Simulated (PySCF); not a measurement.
# C2H5AsSi: the cost of one run

The runs use PySCF 2.14.0, with density-fitted response routines of our own; the level of theory stands in each step. All values are computed, except where a source is named. Atoms are numbered from 0 throughout.

**1. The starting structure**

9 atoms, charge 0, multiplicity 1; geometry from: GFN2-xTB. The atoms were then displaced at random by about 0.01 Å, so the start is not that level's minimum.

Bonds of the start (Å): C0–C1 1.17, C1–Si2 1.84, Si2–As3 2.38, C0–H4 1.07, Si2–H5 1.47, Si2–H6 1.46, As3–H7 1.49, As3–H8 1.50.

**2. Optimising the geometry at PBE0-D3(BJ)/def2-SVP**

What the job is given:

```
{"job": {"xc": "PBE0", "basis": "def2-SVP", "d3": "d3bj", "grid": 1, "shake": 0.01, "kind": "geom"}, "charge": 0, "multiplicity": 1}
C     -2.290180     0.468090     1.021620
C     -1.329800    -0.015170     0.547670
Si     0.195370    -0.748750    -0.184260
As     1.999440     0.776210     0.081360
H     -3.182530     0.918430     1.415980
H      0.480970    -1.982200     0.571430
H     -0.108790    -1.106930    -1.564350
H      2.833790     0.029490    -0.908610
H      1.459550     1.643680    -1.014570
```

On the command line:

```console
$ OMP_NUM_THREADS=1 python probes_run.py task.json out
```

This one command runs all jobs of the session in turn.

**Question.** How long does this first job take on 1 thread of Arm Neoverse V1, shared host, and how much memory does it need?

About 26 s, with a peak of 0.42 GiB.
